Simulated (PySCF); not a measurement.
# C₂H₅BSn: NMR shieldings, spin-spin couplings, relativistic core levels, part 2 of 2

PySCF 2.14.0. Atoms count from 0. Earlier steps stand in the parts before.

## Step 7: NMR shieldings: PBE0/pcJ-1 Sn:dyall-v2z, non-relativistic

What the job is given:

```
{"job": {"kind": "hnmr", "xc": "PBE0", "basis": {"default": "pcJ-1", "Sn": "dyall-v2z"}, "rel": "nr"}, "charge": 0, "multiplicity": 1}
B     -1.878376    -0.861732     0.671908
Sn     0.342099    -0.643075     0.403792
C      0.794188     1.066932    -0.729478
C      1.028686     2.061942    -1.391339
H     -2.323834    -1.794161     1.295772
H     -2.640120    -0.054687     0.200004
H      1.037216    -1.973601    -0.425375
H      1.163657    -0.465176     1.898840
H      1.238966     2.942245    -1.972777
```

With the program's defaults for keys left out, this is: PBE0/pcJ-1 Sn:dyall-v2z GIAO NMR shielding, non-relativistic, Gaussian nuclei, gas phase.

Standard output:

```text
non-relativistic SCF
coarse grid: 35928 points
cycle   1  E = -6128.6052935078  dE = -1.723e+02  |g| = 7.054e+00  |ddm| = 3.168e+00
cycle   2  E = -6128.6492930775  dE = -4.400e-02  |g| = 2.241e+00  |ddm| = 1.168e+00
cycle   3  E = -6128.7267710023  dE = -7.748e-02  |g| = 1.104e+00  |ddm| = 1.136e+00
cycle   4  E = -6128.8007427868  dE = -7.397e-02  |g| = 2.986e-01  |ddm| = 6.333e-01
cycle   5  E = -6128.8172217725  dE = -1.648e-02  |g| = 1.371e-01  |ddm| = 2.489e-01
cycle   6  E = -6128.8214824365  dE = -4.261e-03  |g| = 5.889e-03  |ddm| = 8.737e-02
cycle   7  E = -6128.8214888731  dE = -6.437e-06  |g| = 1.191e-03  |ddm| = 8.000e-03
final grid: 74528 points
cycle   8  E = -6128.8216580322  dE =  6.122e-08  |g| = 1.458e-03  |ddm| = 2.870e-03
cycle   9  E = -6128.8216574557  dE =  5.764e-07  |g| = 2.207e-03  |ddm| = 2.997e-03
cycle  10  E = -6128.8216584602  dE = -1.004e-06  |g| = 5.600e-04  |ddm| = 1.664e-03
cycle  11  E = -6128.8216585363  dE = -7.608e-08  |g| = 1.018e-04  |ddm| = 4.271e-04
cycle  12  E = -6128.8216585383  dE = -1.995e-09  |g| = 1.511e-05  |ddm| = 7.250e-05
converged SCF energy = -6128.8216585383
check of the scalar solution
cycle   1  E = -6128.8216585383  dE = -6.129e+03  |FDS-SDF| = 1.511e-05
cycle   2  E = -6128.8216585383  dE =  8.185e-12  |FDS-SDF| = 1.528e-05
converged, E = -6128.8216585383

Field gradients (au) and densities at the nuclei (bohr^-3)
atom        Vxx        Vyy        Vzz        centre      nuclear mean
  0 B     -0.2672    -0.3479     0.6151         70.768         70.767
  1 Sn    -0.2414    -1.2237     1.4651      87230.927      86940.943
  2 C      0.1524     0.1548    -0.3072        125.542        125.539
  3 C      0.1409     0.1519    -0.2928        125.529        125.526
  4 H     -0.0807    -0.1160     0.1967          0.451          0.451
  5 H     -0.0804    -0.1170     0.1974          0.450          0.450
  6 H     -0.0578    -0.0598     0.1177          0.395          0.395
  7 H     -0.0578    -0.0598     0.1176          0.395          0.395
  8 H     -0.1661    -0.1666     0.3327          0.452          0.452

Core orbital energies (eV)
atom   shell        mean    spread
  1 Sn 1s       -28060.252   0.000
  1 Sn 2s        -4162.742   0.000
  1 Sn 3s         -810.182   0.000
  1 Sn 4s         -130.632   0.000
  1 Sn 5s          -15.443   0.000
  1 Sn 2p        -3891.681   0.009
  1 Sn 3p         -697.980   0.031
  1 Sn 4p          -92.776   0.071
  1 Sn 3d         -490.518   0.027
  1 Sn 4d          -29.964   0.185

Shielding tensors (ppm)
atom      isotropic    diamagn.    paramagn.     s11        s22        s33       span
  0 B       -37.84      194.33     -232.17    -194.18     -61.23     141.89     336.07
  1 Sn     3044.87     5092.38    -2047.51    2863.64    3050.40    3220.56     356.92
  2 C        98.90      255.00     -156.10      -0.59       4.72     292.57     293.16
  3 C        76.75      263.90     -187.15     -15.30     -14.77     260.30     275.60
  4 H        19.58       28.31       -8.72       4.57      26.66      27.52      22.95
  5 H        19.46       28.40       -8.94       4.07      26.15      28.16      24.09
  6 H        26.94       27.57       -0.63      18.19      21.13      41.49      23.30
  7 H        26.94       27.56       -0.62      18.20      21.14      41.49      23.30
  8 H        29.13       30.87       -1.74      23.53      23.78      40.07      16.54
```

Wall time 31 s (1 thread of Intel Xeon at 2.60GHz, shared host); peak memory 1.2 GiB.

## Step 8: Spin-spin couplings: PBE0/pcJ-1 Sn:dyall-v2z, non-relativistic

The job, as its differences from that of step 7:

```diff
@@ -1,2 +1,2 @@
-{"job": {"kind": "hnmr", "xc": "PBE0", "basis": {"default": "pcJ-1", "Sn": "dyall-v2z"}, "rel": "nr"}, "charge": 0, "multiplicity": 1}
+{"job": {"kind": "hj", "xc": "PBE0", "basis": {"default": "pcJ-1", "Sn": "dyall-v2z"}, "rel": "nr", "atoms": [1]}, "charge": 0, "multiplicity": 1}
 B     -1.878376    -0.861732     0.671908
```

With the program's defaults for keys left out, this is: PBE0/pcJ-1 Sn:dyall-v2z indirect spin-spin coupling, non-relativistic, Gaussian nuclei, gas phase.

Standard output:

```text
non-relativistic SCF
coarse grid: 35928 points
cycle   1  E = -6128.6052935078  dE = -1.723e+02  |g| = 7.054e+00  |ddm| = 3.168e+00
cycle   2  E = -6128.6492930775  dE = -4.400e-02  |g| = 2.241e+00  |ddm| = 1.168e+00
cycle   3  E = -6128.7267710023  dE = -7.748e-02  |g| = 1.104e+00  |ddm| = 1.136e+00
cycle   4  E = -6128.8007427868  dE = -7.397e-02  |g| = 2.986e-01  |ddm| = 6.333e-01
cycle   5  E = -6128.8172217725  dE = -1.648e-02  |g| = 1.371e-01  |ddm| = 2.489e-01
cycle   6  E = -6128.8214824365  dE = -4.261e-03  |g| = 5.889e-03  |ddm| = 8.737e-02
cycle   7  E = -6128.8214888731  dE = -6.437e-06  |g| = 1.191e-03  |ddm| = 8.000e-03
final grid: 74528 points
cycle   8  E = -6128.8216580322  dE =  6.122e-08  |g| = 1.458e-03  |ddm| = 2.870e-03
cycle   9  E = -6128.8216574557  dE =  5.764e-07  |g| = 2.207e-03  |ddm| = 2.997e-03
cycle  10  E = -6128.8216584602  dE = -1.004e-06  |g| = 5.600e-04  |ddm| = 1.664e-03
cycle  11  E = -6128.8216585363  dE = -7.608e-08  |g| = 1.018e-04  |ddm| = 4.271e-04
cycle  12  E = -6128.8216585383  dE = -1.995e-09  |g| = 1.511e-05  |ddm| = 7.250e-05
converged SCF energy = -6128.8216585383
two-component SCF
cycle   1  E = -6128.8216585383  dE = -6.129e+03  |FDS-SDF| = 1.511e-05
cycle   2  E = -6128.8216585383  dE =  2.910e-11  |FDS-SDF| = 1.528e-05
converged, E = -6128.8216585383

Indirect spin-spin couplings
  i        j     bonds      J/Hz   K/1e19 T2/J   anisotropy/Hz
  1 119Sn   0  11B    1     -569.23      393.82      -385.5
  1 119Sn   2  13C    1     -493.78      435.87      -449.8
  1 119Sn   3  13C    2     -105.61       93.22      -126.2
  1 119Sn   4   1H    2      -93.06       20.66        33.1
  1 119Sn   5   1H    2      -44.37        9.85        38.1
  1 119Sn   6   1H    1    -1414.99      314.14      -333.0
  1 119Sn   7   1H    1    -1410.72      313.19      -333.7
  1 119Sn   8   1H    3      -37.10        8.24       -10.6
```

Wall time 59 s (1 thread of Intel Xeon at 2.60GHz, shared host); peak memory 0.94 GiB.

## Step 9: Shieldings side by side

```
                                              run     Sn1     C2    C3     B0    H7    H6    H5  time
      step 3, PBE0/pcJ-1 Sn:dyall-v2z, spin–orbit  3872.1  102.3  79.9  -35.0  25.8  25.8  19.5  98 s
       step 6, PBE0/pcJ-1 Sn:dyall-v2z, spin-free  3040.9   97.3  79.3  -35.8  26.5  26.5  19.7  34 s
step 7, PBE0/pcJ-1 Sn:dyall-v2z, non-relativistic  3044.9   98.9  76.7  -37.8  26.9  26.9  19.5  31 s
```

## Step 10: Outcome

The summary covers parts 1 to 2.

```
                                                                     quantity                                        value
                                                                  point group                                           Cs
                                         rotational constants (main isotopes)                         8.81, 2.45, 1.98 GHz
energy from spin-orbit coupling (step 3, PBE0/pcJ-1 Sn:dyall-v2z, spin–orbit)                                   -0.8362 Eh
                     shieldings (step 3, PBE0/pcJ-1 Sn:dyall-v2z, spin–orbit)  B0 -35.0, Sn1 3872.1, C2 102.3, C3 79.9 ppm
energy from spin-orbit coupling (step 4, PBE0/pcJ-1 Sn:dyall-v2z, spin–orbit)                                   -0.8362 Eh
       largest reduced coupling (step 4, PBE0/pcJ-1 Sn:dyall-v2z, spin–orbit)     Sn1–B0: J = -704.3 Hz, K = 487·10¹⁹ T²/J
       Sn1 3d5/2 binding energy (step 5, PBE0/pcJ-1 Sn:dyall-v2z, spin–orbit)                     490.3 eV, 3d3/2 498.9 eV
energy from spin-orbit coupling (step 5, PBE0/pcJ-1 Sn:dyall-v2z, spin–orbit)                                   -0.8362 Eh
                      shieldings (step 6, PBE0/pcJ-1 Sn:dyall-v2z, spin-free)   B0 -35.8, Sn1 3040.9, C2 97.3, C3 79.3 ppm
               shieldings (step 7, PBE0/pcJ-1 Sn:dyall-v2z, non-relativistic)   B0 -37.8, Sn1 3044.9, C2 98.9, C3 76.7 ppm
 largest reduced coupling (step 8, PBE0/pcJ-1 Sn:dyall-v2z, non-relativistic)     Sn1–C2: J = -493.8 Hz, K = 436·10¹⁹ T²/J
```

**Reading.** Relaxing lowered the energy by 0.203 eV in 13 steps; the close pair that moved most is B0–Sn1, from 2.164 to 2.247 Å. No frequency check was run at this level, so the end point may be a saddle. In step 3, Sn1 has the widest tensor, 338 ppm. Couplings to heavy atoms from non-relativistic runs lack large relativistic terms. Sn1 moves most between the runs, by 831 ppm; the labels say what changes from run to run.
